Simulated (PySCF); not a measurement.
# Mo₂N₁₀H₂₀ (triplet): open-shell or spin-flip excitations

Aim: compute the open-shell or spin-flip excitations of Mo₂N₁₀H₂₀ (triplet).

Programs: PySCF 2.14.0, with routines of our own; each step states its level. All values are computed. Atoms count from 0.

## (1) The starting structure

32 atoms, charge 0, multiplicity 3; geometry from: GFN2-xTB.

## (2) Open-shell or spin-flip excitations: unrestricted TDDFT wB97X-D/def2-SVP Mo:def2-TZVP

What the job is given:

```
{"job": {"kind": "uabs", "xc": "wB97X-D", "basis": {"default": "def2-SVP", "Mo": "def2-TZVP"}, "nstates": 15, "tda": false, "pol": false}, "charge": 0, "multiplicity": 3}
Mo    -1.161810    -0.120400     0.737090
N     -2.343640     0.993320     1.941430
N     -2.247490     0.638190    -0.719620
N     -0.124990    -0.393530     2.362510
N     -2.430170    -1.604730     1.009690
N     -0.146350    -1.611120    -0.408070
Mo     1.162380     0.120970    -0.738950
N      2.236450    -0.657710     0.715530
N      0.132350     0.417590    -2.364340
N      2.447410     1.595590    -0.984690
N      2.340150    -0.990300    -1.948350
N      0.137000     1.616310     0.391900
H     -2.307330     1.006390     2.956760
H     -3.244720     1.379710     1.676160
H     -3.236350     0.433780    -0.840950
H     -2.064020     1.470820    -1.273910
H      0.850050    -0.145310     2.514750
H     -0.512260    -0.606240     3.279280
H     -2.385630    -2.558640     0.656200
H     -3.288000    -1.531460     1.550790
H      0.257850    -2.407090     0.076870
H     -0.593160    -1.979120    -1.243310
H      2.036800    -1.486320     1.270150
H      3.228200    -0.470370     0.839750
H     -0.844710     0.181940    -2.521920
H      0.525400     0.630870    -3.278250
H      3.314650     1.515880    -1.510260
H      2.410260     2.545990    -0.620030
H      3.235330    -1.390270    -1.681210
H      2.309020    -0.996250    -2.963670
H      0.576870     1.998340     1.224440
H     -0.269520     2.403180    -0.105790
```

With the program's defaults for keys left out, this is: unrestricted TDDFT wB97X-D/def2-SVP Mo:def2-TZVP, vertical, gas phase, core orbitals frozen in the response.

On the command line:

```console
$ OMP_NUM_THREADS=4 python excited_run.py task.json out
```

This one command runs all jobs of the session in turn.

The program printed:

```text
coarse grid: 116984 points
cycle   1  E = -694.3997369008  dE = -1.304e+01  |g| = 1.504e+00  |ddm| = 5.841e+00
cycle   2  E = -691.0431572264  dE =  3.357e+00  |g| = 2.816e+00  |ddm| = 6.841e+01
cycle   3  E = -695.3511104912  dE = -4.308e+00  |g| = 5.808e-01  |ddm| = 6.786e+01
cycle   4  E = -695.4854411557  dE = -1.343e-01  |g| = 2.014e-01  |ddm| = 4.824e-01
cycle   5  E = -695.5039597431  dE = -1.852e-02  |g| = 4.572e-02  |ddm| = 3.601e-01
cycle   6  E = -695.5051279665  dE = -1.168e-03  |g| = 3.475e-02  |ddm| = 9.388e-02
cycle   7  E = -695.5059868268  dE = -8.589e-04  |g| = 1.934e-02  |ddm| = 5.846e-02
cycle   8  E = -695.5065001386  dE = -5.133e-04  |g| = 1.018e-02  |ddm| = 5.621e-02
cycle   9  E = -695.5067298881  dE = -2.297e-04  |g| = 8.270e-03  |ddm| = 3.387e-02
cycle  10  E = -695.5068671542  dE = -1.373e-04  |g| = 4.625e-03  |ddm| = 2.052e-02
cycle  11  E = -695.5070788155  dE = -2.117e-04  |g| = 3.345e-03  |ddm| = 4.139e-02
cycle  12  E = -695.5072125132  dE = -1.337e-04  |g| = 2.874e-03  |ddm| = 3.278e-02
cycle  13  E = -695.5073085385  dE = -9.603e-05  |g| = 2.665e-03  |ddm| = 2.782e-02
cycle  14  E = -695.5074616009  dE = -1.531e-04  |g| = 1.929e-03  |ddm| = 5.384e-02
cycle  15  E = -695.5075546080  dE = -9.301e-05  |g| = 1.543e-03  |ddm| = 4.954e-02
cycle  16  E = -695.5075755931  dE = -2.099e-05  |g| = 1.200e-03  |ddm| = 1.719e-02
cycle  17  E = -695.5075928961  dE = -1.730e-05  |g| = 8.736e-04  |ddm| = 2.198e-02
cycle  18  E = -695.5075968659  dE = -3.970e-06  |g| = 7.446e-04  |ddm| = 7.722e-03
final grid: 246168 points
cycle  19  E = -695.5233732457  dE = -7.182e-05  |g| = 3.167e-03  |ddm| = 5.431e-02
cycle  20  E = -695.5233655797  dE =  7.666e-06  |g| = 5.654e-03  |ddm| = 1.034e-02
cycle  21  E = -695.5233793904  dE = -1.381e-05  |g| = 9.707e-04  |ddm| = 5.537e-03
cycle  22  E = -695.5233803438  dE = -9.534e-07  |g| = 6.593e-04  |ddm| = 2.036e-03
cycle  23  E = -695.5233808403  dE = -4.965e-07  |g| = 3.515e-04  |ddm| = 1.228e-03
cycle  24  E = -695.5233812538  dE = -4.134e-07  |g| = 2.658e-04  |ddm| = 1.271e-03
cycle  25  E = -695.5233817207  dE = -4.670e-07  |g| = 1.871e-04  |ddm| = 1.840e-03
cycle  26  E = -695.5233821260  dE = -4.053e-07  |g| = 1.210e-04  |ddm| = 2.322e-03
cycle  27  E = -695.5233822891  dE = -1.631e-07  |g| = 9.625e-05  |ddm| = 1.312e-03
cycle  28  E = -695.5233824015  dE = -1.124e-07  |g| = 7.176e-05  |ddm| = 1.195e-03
cycle  29  E = -695.5233824718  dE = -7.029e-08  |g| = 5.359e-05  |ddm| = 9.542e-04
cycle  30  E = -695.5233825111  dE = -3.935e-08  |g| = 4.203e-05  |ddm| = 7.457e-04
cycle  31  E = -695.5233825321  dE = -2.096e-08  |g| = 3.354e-05  |ddm| = 5.957e-04
cycle  32  E = -695.5233825406  dE = -8.492e-09  |g| = 2.907e-05  |ddm| = 3.989e-04
cycle  33  E = -695.5233825418  dE = -1.248e-09  |g| = 2.084e-05  |ddm| = 8.539e-05
cycle  34  E = -695.5233825441  dE = -2.271e-09  |g| = 1.285e-05  |ddm| = 2.398e-04
cycle  35  E = -695.5233825445  dE = -4.393e-10  |g| = 6.483e-06  |ddm| = 5.836e-05
converged SCF energy = -695.5233825445

<S^2> of the reference = 2.0307 (exact 2.0000)

Excitations
state   eV       nm        f      <S^2>   main configurations
  1   0.6011   2062.6   0.02521   2.032   Ha->La 0.82, H-1a->L+1a 0.11  MC
  2   0.6600   1878.5   0.00044   2.041   H-1a->La 0.96  MC
  3   1.6534    749.9   0.00000   2.029   Ha->L+1a 0.92  MC
  4   1.7986    689.3   0.00030   2.068   Ha->L+2a 0.64, H-1a->L+3a 0.23  MC
  5   1.8347    675.8   0.00000   2.067   Ha->L+3a 0.60, H-1a->L+2a 0.25  MC
  6   1.9614    632.1   0.05155   2.420   Hb->Lb 0.81  LMCT
  7   2.2039    562.6   0.00000   2.273   Hb->L+1b 0.85  LMCT
  8   2.4412    507.9   0.00709   2.925   H-1b->L+1b 0.30, H-2a->La 0.21, H-2b->L+1b 0.19  LMCT
  9   2.4639    503.2   0.00027   2.832   H-2b->L+1b 0.28, H-1b->L+1b 0.18, H-3a->La 0.17, H-1b->Lb 0.10  LMCT
 10   2.5304    490.0   0.00000   2.173   H-1b->Lb 0.64, H-2b->Lb 0.12  LMCT
 11   2.5696    482.5   0.00024   2.233   H-2b->Lb 0.68, H-1b->Lb 0.12  LMCT
 12   2.6158    474.0   0.05649   2.700   H-3b->L+1b 0.38  LMCT
 13   2.6715    464.1   0.00012   3.006   H-4b->L+1b 0.21, H-5a->La 0.12, H-1a->L+2a 0.10, H-3a->La 0.09  LMCT
 14   2.7091    457.7   0.00394   2.367   H-1a->L+3a 0.37, H-2a->La 0.17, Ha->L+2a 0.12  LMCT
 15   2.7374    452.9   0.00026   2.320   H-1a->L+2a 0.33, Ha->L+3a 0.19  LMCT
```

Run time: 13 min. Hardware: 4 threads of Arm Neoverse V1, shared host; peak memory 2.7 GiB.

Key values:

| quantity | value |
| --- | --- |
| ⟨S²⟩ | 2.031 |

Löwdin spin populations:

Mo0 0.67; N1 0.19; N2 0.03; N3 -0.02; N4 0.09; N5 -0.02; Mo6 0.68; N7 0.03; N8 -0.02; N9 0.09; N10 0.19; N11 -0.02; H12 0.00; H13 0.00; H14 0.01; H15 0.00; H16 0.01; H17 0.01; H18 0.00; H19 0.00; H20 0.01; H21 0.01; H22 0.00; H23 0.01; H24 0.01; H25 0.01; H26 0.00; H27 0.00; H28 0.00; H29 0.00; H30 0.01; H31 0.01

The fields below are evaluated on a grid from the run's orbitals.

ELF in a plane through or near 10 of the atoms.

Values, 10 rows by 14 columns:
```
0.00 0.00 0.00 0.00 0.00 0.00 0.00 0.00 0.00 0.00 0.00 0.00 0.00 0.00
0.00 0.00 0.00 0.00 0.02 0.01 0.01 0.00 0.00 0.00 0.00 0.00 0.00 0.00
0.00 0.00 0.00 0.11 0.97 0.62 0.87 0.04 0.29 0.88 0.91 0.00 0.00 0.00
0.00 0.00 0.00 0.00 0.56 0.21 0.75 0.10 0.72 0.83 0.51 0.00 0.00 0.00
0.00 0.00 0.02 0.17 0.16 0.47 0.31 0.17 0.33 0.21 0.08 0.03 0.00 0.00
0.00 0.00 0.01 0.12 0.17 0.63 0.70 0.31 0.45 0.66 0.59 0.21 0.01 0.00
0.00 0.00 0.00 0.01 0.12 0.81 0.66 0.11 0.84 0.52 0.04 0.05 0.00 0.00
0.00 0.00 0.00 0.23 0.98 0.80 0.60 0.88 0.65 0.98 0.58 0.00 0.00 0.00
0.00 0.00 0.00 0.01 0.55 0.07 0.02 0.38 0.08 0.61 0.31 0.00 0.00 0.00
0.00 0.00 0.00 0.00 0.00 0.00 0.00 0.00 0.00 0.00 0.00 0.00 0.00 0.00
```
The map spans 12.5 Å across and 10.4 Å up, centred on the molecule. Atoms in the plane (x, y in Å): Mo0 (1.4, 0.0), N2 (1.5, 1.9), N3 (1.4, -2.0), Mo6 (-1.4, 0.0), N8 (-1.4, 2.0), H14 (2.3, 2.5), H16 (0.6, -2.6), H17 (2.2, -2.6), H23 (-2.3, -2.5), H25 (-2.2, 2.6).

On the surface of density 0.002 e/bohr³ the electrostatic potential runs from -1.60 V near N1 to 0.99 V near H31.

The spin density lies nearest to Mo0, Mo6 about 27 % each; N1, N10 about 7 % each.

## (3) Open-shell or spin-flip excitations: unrestricted TDDFT wB97X-D/def2-SVP Mo:def2-TZVP

The job, as its differences from that of step 2:

```diff
@@ -1,2 +1,2 @@
-{"job": {"kind": "uabs", "xc": "wB97X-D", "basis": {"default": "def2-SVP", "Mo": "def2-TZVP"}, "nstates": 15, "tda": false, "pol": false}, "charge": 0, "multiplicity": 3}
+{"job": {"kind": "uabs", "xc": "wB97X-D", "basis": {"default": "def2-SVP", "Mo": "def2-TZVP"}, "nstates": 25, "tda": false, "scf": {"conv": 0.01, "max_cycle": 85}}, "charge": 0, "multiplicity": 3}
 Mo    -1.161810    -0.120400     0.737090
```

Method: unrestricted TDDFT wB97X-D/def2-SVP Mo:def2-TZVP, vertical, gas phase, core orbitals frozen in the response.

The program printed:

```text
final grid: 246168 points
cycle   1  E = -694.4052866474  dE = -1.307e+01  |g| = 1.506e+00  |ddm| = 5.868e+00
cycle   2  E = -691.0361507467  dE =  3.369e+00  |g| = 2.823e+00  |ddm| = 6.843e+01
cycle   3  E = -695.3721655806  dE = -4.336e+00  |g| = 5.695e-01  |ddm| = 6.788e+01
cycle   4  E = -695.5003903254  dE = -1.282e-01  |g| = 2.094e-01  |ddm| = 4.847e-01
cycle   5  E = -695.5199579179  dE = -1.957e-02  |g| = 4.517e-02  |ddm| = 3.591e-01
cycle   6  E = -695.5211012178  dE = -1.143e-03  |g| = 3.440e-02  |ddm| = 9.375e-02
converged SCF energy = -695.5211012178

<S^2> of the reference = 2.0335 (exact 2.0000)

Excitations
state   eV       nm        f      <S^2>   main configurations
  1   0.4031   3075.8   0.00019   2.107   H-1a->La 1.15, Ha->L+1a -0.22  MC
  2   0.4301   2882.7   0.02760   2.057   Ha->La 0.83, H-1a->L+1a 0.12  MC
  3   1.2724    974.4   0.00000   2.037   Ha->L+1a 1.15, H-1a->La -0.22  MC
  4   1.9004    652.4   0.00075   2.062   Ha->L+2a 0.83  MC
  5   1.9574    633.4   0.00081   2.064   Ha->L+3a 0.79, H-1a->L+2a 0.10  MC
  6   1.9757    627.5   0.07052   2.096   Hb->Lb 0.85  LMCT
  7   2.0969    591.3   0.00002   2.117   Hb->L+1b 0.89  LMCT
  8   2.3918    518.4   0.00025   2.256   H-1a->L+2a 0.51, H-2b->L+1b 0.26  LMCT
  9   2.4113    514.2   0.00357   2.385   H-1b->L+1b 0.47, H-1a->L+3a 0.25  LMCT
 10   2.4875    498.4   0.00007   2.153   H-1b->Lb 0.51, H-1a->L+2a 0.21, H-2b->L+1b 0.09  LMCT
 11   2.5012    495.7   0.04140   2.312   H-1a->L+3a 0.44, H-1b->L+1b 0.14  LMCT
 12   2.5384    488.4   0.00023   2.416   H-1b->Lb 0.33, H-2b->L+1b 0.32  LMCT
 13   2.5500    486.2   0.01064   2.203   H-2b->Lb 0.78  LMCT
 14   2.5720    482.1   0.09436   2.569   H-3b->L+1b 0.41, H-1a->L+3a 0.09, Hb->L+2b 0.08  LMCT
 15   2.7650    448.4   0.00013   3.012   H-4b->L+1b 0.28, H-5a->La 0.13, H-5b->L+1b 0.09  LMCT
 16   2.8239    439.1   0.13178   2.557   H-5b->L+1b 0.24, H-1a->L+1a 0.16, Hb->L+2b 0.14, H-2a->La 0.13  LMCT
 17   2.8789    430.7   0.00021   2.264   H-3b->Lb 0.71  LMCT
 18   2.9050    426.8   0.06065   2.586   H-2a->La 0.48, H-1a->L+1a 0.17  LMCT
 19   2.9538    419.7   0.06961   2.690   H-2a->La 0.21, H-1a->L+1a 0.17, H-5b->L+1b 0.15  LMCT
 20   2.9784    416.3   0.00032   2.819   H-3a->La 0.75  LMCT
 21   3.1403    394.8   0.00031   2.214   H-5b->Lb 0.53, H-4b->Lb 0.24, H-3b->Lb 0.09  LMCT
 22   3.2133    385.8   0.01876   2.149   H-4b->Lb 0.60, H-5b->Lb 0.27  LMCT
 23   3.3080    374.8   0.00175   3.584   H-2a->L+2a 0.10, H-5b->L+1b 0.10, H-1b->L+3b 0.09, H-2b->L+3b 0.09  LMCT
 24   3.3091    374.7   0.00122   3.639   H-1b->L+4b 0.12, H-2a->L+3a 0.11, H-4b->L+1b 0.09, H-3a->L+2a 0.09  LMCT
 25   3.3586    369.2   0.00573   3.049   H-4a->La 0.86  LMCT
```

Wall time 12 min (4 threads of Arm Neoverse V1, shared host); peak memory 2.7 GiB.

The run ended normally, but its values are not to be used for the molecule: the SCF threshold of 0.01 Eh is far too loose.

## (4) Summary of results

| quantity | value |
| --- | --- |
| lowest and brightest state of nearly pure spin, of 15 (step 2, unrestricted TDDFT wB97X-D/def2-SVP Mo:def2-TZVP) | 0.60 eV; 0.60 eV, f = 0.025 |
| surface potential, least and greatest | -1.60 V and 0.99 V |
| runs | 0 failed, 1 ended on unsound input |

What this shows: Steps that list no spin-orbit terms leave them out, which matters at and beside the heavy atoms. States whose ⟨S²⟩ lies well above the reference's are mixtures of spin states, an artefact of the unrestricted response, and are left out of the summary. The geometry comes from tight binding, which is rough for metal atoms, and these values hang on it.
